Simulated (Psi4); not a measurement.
# MP2/def2-SVP (core potential) run of InSiNH6 (SMILES N[SiH2][InH2])

What is the vertical singlet–triplet gap of InSiNH6 at MP2/def2-SVP (core potential)? 

The results are computed with Psi4 1.11.

2 further runs of the same task are left out: 2 set aside as unsound or not needed. Runs told in other sessions of the task aren't counted.

### 1 The structure to begin with

InSiNH6 has 9 atoms, charge 0, and is taken as a singlet. As SMILES, `N[SiH2][InH2]`. The coordinates come from a PBE0-D4/def2-TZVP relaxation. This is one conformer, not always the lowest.

Bond lengths: N1–Si2 1.729 Å, Si2–In3 2.572 Å, N1–H4 1.007 Å, N1–H5 1.008 Å, Si2–H6 1.491 Å, Si2–H7 1.501 Å, In3–H8 1.735 Å, In3–H9 1.730 Å. Some angles: N1–Si2–In3 109.0°, N1–Si2–H6 107.5°, N1–Si2–H7 115.0°, In3–Si2–H6 111.6°, In3–Si2–H7 108.8°, Si2–N1–H4 119.3°, Si2–N1–H5 120.1°, Si2–In3–H8 120.6°, Si2–In3–H9 122.7°, H6–Si2–H7 104.9°.

### 2 A single-point energy at MP2/def2-SVP (core potential)

Input file h6innsi_ase.py:

```python
import numpy as np
from ase.calculators.psi4 import Psi4
from ase import Atoms

a = Atoms(['N', 'Si', 'In', 'H', 'H', 'H', 'H', 'H', 'H'], positions=[
    [-0.891500, 0.591400, -1.336400],
    [0.373800, 0.744000, -0.168700],
    [0.267200, -1.255400, 1.446100],
    [-1.095600, -0.314200, -1.726600],
    [-1.035700, 1.316000, -2.022500],
    [0.170000, 2.036500, 0.545200],
    [1.758900, 0.832100, -0.740700],
    [-0.551200, -2.716800, 0.991900],
    [1.004100, -1.233700, 3.011600],
])
calc = Psi4(atoms=a, method='mp2', basis='def2-SVP', memory='2200MB', num_threads=1, charge=0, multiplicity=1, label='calc')
calc.psi4.set_options({'puream': True, 'e_convergence': 1e-09, 'd_convergence': 1e-08, 'scf_type': 'pk', 'num_frozen_docc': 10, 'mp2_type': 'conv'})
a.calc = calc

print(f'energy: {a.get_potential_energy():.6f} eV')
```

Command:

```bash
$ python h6innsi_ase.py
```

calc.dat:

```text
[...]
    !!!  WARNING: ECP capability is in beta. Please check occupations closely.  !!!
[...]
  Running in c1 symmetry.
[...]
  Nuclear repulsion =  171.526686821222199
[...]
  Multiplicity = 1
[...]
  Nalpha       = 24
  Nbeta        = 24
[...]
    Number of basis functions: 88
[...]
   @RHF iter   1:  -535.84413404422799   -1.51054e+00   4.69337e-03 DIIS/ADIIS
[...]
   @RHF iter  11:  -535.93847590024257   -5.57066e-12   3.50959e-09 DIIS
[...]
    Orbital Energies [Eh]
    ---------------------
    Doubly Occupied:
       1A    -68.756160     2A    -15.534834     3A     -6.124650
       4A     -5.380586     5A     -4.235321     6A     -4.235051
       7A     -4.234585     8A     -3.641422     9A     -3.631946
      10A     -3.631743    11A     -1.117492    12A     -1.028362
      13A     -1.021535    14A     -1.020983    15A     -1.017751
      16A     -1.014816    17A     -0.705314    18A     -0.654639
      19A     -0.552059    20A     -0.530507    21A     -0.484999
      22A     -0.401485    23A     -0.396196    24A     -0.344723
[...]
  @RHF Final Energy:  -535.93847590024257
   => Energetics <=
    Nuclear Repulsion Energy =            171.5266868212221993
    One-Electron Energy =               -1155.5360088852823992
    Two-Electron Energy =                 448.0708461638175208
    Total Energy =                       -535.9384759002425653
[...]
 Multipole Moments:
 ------------------------------------------------------------------------------------
     Multipole            Electronic (a.u.)      Nuclear  (a.u.)        Total (a.u.)
 ------------------------------------------------------------------------------------
 L = 1.  Multiply by 2.5417464519 to convert [e a0] to [Debye]
 Dipole X            :          6.8395413           -6.9317618           -0.0922204
 Dipole Y            :        -41.6848507           41.6890252            0.0041745
 Dipole Z            :         43.5869595          -44.1356534           -0.5486938
 Magnitude           :                                                    0.5564054
[...]
	SCS-MP2 Total Energy (a.u.)        :  -536.30843758333333
	SOS-MP2 Total Energy (a.u.)        :  -536.28286905030780
	SCSN-MP2 Total Energy (a.u.)       :  -536.07347775461767
[...]
	SOS-PI-MP2 Total Energy (a.u.)     :  -536.34026790865198
[...]
	MP2 Total Energy (a.u.)            :  -536.30217579104044
[...]
```

On the terminal:

```text
energy: -14593.525531 eV
```

Wall time 3.6 s (1 thread of AMD EPYC 9R45 (Zen 5), shared host); peak memory 0.45 GiB.

### 3 The triplet at the same level

Input file calc.dat:

```
memory 2.2 GB

molecule molecule1 {
  0 3
  N
  Si 1 1.728524
  In 2 2.572264 1 108.97363
  H 1 1.006988 2 119.30977 3 -40.8945
  H 1 1.008252 4 110.71015 2 145.73307
  H 2 1.490552 1 107.45882 4 -161.93911
  H 2 1.501149 6 104.93763 1 122.89153
  H 3 1.735444 2 120.64998 6 138.98249
  H 3 1.7304 8 116.62594 4 176.14054
  symmetry c1
  no_reorient
  no_com
}

set {
  basis           def2-SVP
  reference       uhf
  puream          true
  e_convergence   1e-09
  d_convergence   1e-08
  scf_type        pk
  num_frozen_docc 10
  mp2_type        conv
  maxiter         100
}

energy("mp2")
print_variables()
```

Command:

```bash
$ psi4 calc.dat calc.out -n 1
```

calc.out:

```text
[...]
    !!!  WARNING: ECP capability is in beta. Please check occupations closely.  !!!
[...]
  Running in c1 symmetry.
[...]
  Nuclear repulsion =  171.526677729748712
[...]
  Multiplicity = 3
[...]
  Nalpha       = 25
  Nbeta        = 23
[...]
    Number of basis functions: 88
[...]
   @UHF iter   1:  -535.71462656369988   -1.37220e+00   4.50570e-03 ADIIS/DIIS
[...]
   @UHF iter  19:  -535.81164213032491   -3.86535e-12   4.63380e-09 DIIS
[...]
   @S^2 Observed:                2.009274257E+00
[...]
    Orbital Energies [Eh]
    ---------------------
    Alpha Occupied:
       1A    -68.837789     2A    -15.576213     3A     -6.204899
       4A     -5.379502     5A     -4.321512     6A     -4.312920
       7A     -4.311802     8A     -3.639194     9A     -3.632700
      10A     -3.628542    11A     -1.159985    12A     -1.029597
      13A     -1.023537    14A     -1.021100    15A     -1.014600
      16A     -1.010649    17A     -0.774971    18A     -0.695876
      19A     -0.604348    20A     -0.573177    21A     -0.537583
      22A     -0.445882    23A     -0.420192    24A     -0.397444
      25A     -0.204040
    Alpha Virtual:
[...]
  @UHF Final Energy:  -535.81164213032491
   => Energetics <=
    Nuclear Repulsion Energy =            171.5266777297487124
    One-Electron Energy =               -1154.0654076813596021
    Two-Electron Energy =                 446.7270878212859770
    Total Energy =                       -535.8116421303249126
  UHF NO Occupations:
  HONO-2 :   23  A 1.9978257
  HONO-1 :   24  A 1.0000000
  HONO-0 :   25  A 1.0000000
  LUNO+0 :   26  A 0.0021743
  LUNO+1 :   27  A 0.0012187
[...]
 Multipole Moments:
 ------------------------------------------------------------------------------------
     Multipole            Electronic (a.u.)      Nuclear  (a.u.)        Total (a.u.)
 ------------------------------------------------------------------------------------
 L = 1.  Multiply by 2.5417464519 to convert [e a0] to [Debye]
 Dipole X            :         -0.2963179            0.6368945            0.3405766
 Dipole Y            :        -50.9141113           52.5313850            1.6172738
 Dipole Z            :         30.2711818          -31.2094164           -0.9382346
 Magnitude           :                                                    1.9004871
[...]
	SCS-MP2 Total Energy (a.u.)        :  -536.17205637768154
	SOS-MP2 Total Energy (a.u.)        :  -536.14575433994082
	SCSN-MP2 Total Energy (a.u.)       :  -535.95051688959586
[...]
	SOS-PI-MP2 Total Energy (a.u.)     :  -536.20143970821016
[...]
	MP2 Total Energy (a.u.)            :  -536.16897508489365
[...]
```

Run time: 4.2 s. Hardware: 1 thread of AMD EPYC 9R45 (Zen 5), shared host; peak memory 0.45 GiB.

### 4 What came out

At MP2/def2-SVP (core potential), 10 core orbitals frozen:

| quantity | value |
| --- | --- |
| singlet: total energy | -536.30218 Eh |
| singlet: HOMO energy (Hartree–Fock orbitals) | -9.38 eV |
| singlet: LUMO energy (Hartree–Fock orbitals) | 0.64 eV |
| singlet: HOMO–LUMO gap (Hartree–Fock orbitals) | 10.02 eV |
| singlet: correlation energy (10 core orbitals frozen) | -363.7 mEh |
| triplet: total energy | -536.16898 Eh |
| triplet: HOMO energy (Hartree–Fock orbitals) (highest over α and β) | -5.55 eV |
| triplet: LUMO energy (Hartree–Fock orbitals) (lowest over α and β) | -2.03 eV |
| triplet: correlation energy (10 core orbitals frozen) | -357.3 mEh |
| triplet: ⟨S²⟩ of the reference determinant | 2.009 |
| vertical energy of the triplet above the singlet | 3.625 eV |

What this shows: At this shape the triplet lies 3.62 eV (350 kJ/mol) above the singlet. 
